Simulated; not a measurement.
This script for a rigid scan of one bond length of CH5BOS, SMILES CB(O)S with the program through its Python package holds a mistake.

`ch5bos.py`:
```python
'''Potential curve of CH5BOS along one bond.'''

import dft as az
from ase import Atoms
import numpy as np

atoms = Atoms(['C', 'B', 'O', 'S', 'H', 'H', 'H', 'H', 'H'], positions=[
    (0.21769, 0.85792, -0.66519),
    (0.09693, -0.49814, 0.14741),
    (0.86358, -1.53507, -0.17889),
    (-1.09697, -0.64569, 1.52724),
    (-0.71163, 1.09499, -1.18059),
    (0.44027, 1.70143, -0.01405),
    (1.00293, 0.79831, -1.41305),
    (0.78221, -2.35242, 0.31396),
    (-1.59501, 0.57867, 1.46317),
])
mol = az.Crystal.molecule_from_ase(atoms)

symbols = [site.symbol for site in mol.cartesian_sites]
start = np.array([site.position_ang for site in mol.cartesian_sites])
axis = (start[5] - start[0]) / np.linalg.norm(start[5] - start[0])
moving = [5]
lengths, energies = [0.958, 1.002, 1.045, 1.089, 1.132, 1.176, 1.219, 1.285], []
for length in lengths:
    xyz = start.copy()
    xyz[moving] += (length - np.linalg.norm(start[5] - start[0])) * axis
    point = az.Crystal.molecule()
    for symbol, place in zip(symbols, xyz):
        point = point.atom(symbol, place.tolist())
    calc = point.calculation()
    calc = calc.basis(gaussian='cc-pVDZ')
    calc = calc.functional('pbe', dispersion='d3bj')
    calc = calc.charge(1)
    rep = calc.run().report
    energies.append(rep['free_energy_ev'])
    print(f'r = {length:6.3f} A  E = {energies[-1]:.5f} eV  <S^2> = {abs(rep["mean_field"]["state"]["spin_squared"]):.3f}')

# quartic fit about the minimum
fit = np.polynomial.Polynomial.fit(lengths, np.array(energies) - min(energies), 4).convert()
roots = [r.real for r in fit.deriv().roots() if abs(r.imag) < 1e-9 and fit.deriv(2)(r.real) > 0]
r_e = min(roots, key=lambda r: abs(r - lengths[int(np.argmin(energies))]))
print(f'minimum of the fit at {r_e:.4f} A, force constant {fit.deriv(2)(r_e):.2f} eV/A^2')
```

Running `python ch5bos.py` prints:
```text
r =  0.958 A  E = -14660.15365 eV  <S^2> = 0.750
r =  1.002 A  E = -14660.42559 eV  <S^2> = 0.750
r =  1.045 A  E = -14660.58178 eV  <S^2> = 0.750
r =  1.089 A  E = -14660.65367 eV  <S^2> = 0.750
r =  1.132 A  E = -14660.65760 eV  <S^2> = 0.750
r =  1.176 A  E = -14660.61142 eV  <S^2> = 0.750
r =  1.219 A  E = -14660.52713 eV  <S^2> = 0.750
r =  1.285 A  E = -14660.34422 eV  <S^2> = 0.750
minimum of the fit at 1.1132 A, force constant 30.08 eV/A^2
```

No error stopped it. What is wrong with the input all the same?

The fault: the net charge is wrong for this system. The change:

```diff
--- before
+++ after
@@ -33,3 +33,2 @@
     calc = calc.functional('pbe', dispersion='d3bj')
-    calc = calc.charge(1)
     rep = calc.run().report
```

After the fix:

```console
$ python ch5bos.py
r =  0.958 A  E = -14669.93177 eV  <S^2> = 0.000
r =  1.002 A  E = -14670.20024 eV  <S^2> = 0.000
r =  1.045 A  E = -14670.35315 eV  <S^2> = 0.000
r =  1.089 A  E = -14670.42171 eV  <S^2> = 0.000
r =  1.132 A  E = -14670.42153 eV  <S^2> = 0.000
r =  1.176 A  E = -14670.36803 eV  <S^2> = 0.000
r =  1.219 A  E = -14670.27565 eV  <S^2> = 0.000
r =  1.285 A  E = -14670.07800 eV  <S^2> = 0.000
minimum of the fit at 1.1097 A, force constant 31.70 eV/A^2
```

Notes:
- Total energies depend on the basis set; only differences at equal settings carry meaning.
- The rest of the molecule is held rigid at a force-field or estimated start geometry, and the basis set is modest; single-reference methods fail as a bond breaks.
- The orbitals are restricted, so S² is zero by construction.
- It ran for 8.1 s on 1 thread of Intel(R) Xeon(R) 6975P-C (Granite Rapids), on a shared host, peak memory 0.2 GiB.

(Lines on the test bed's own set-up are left out of the output.)
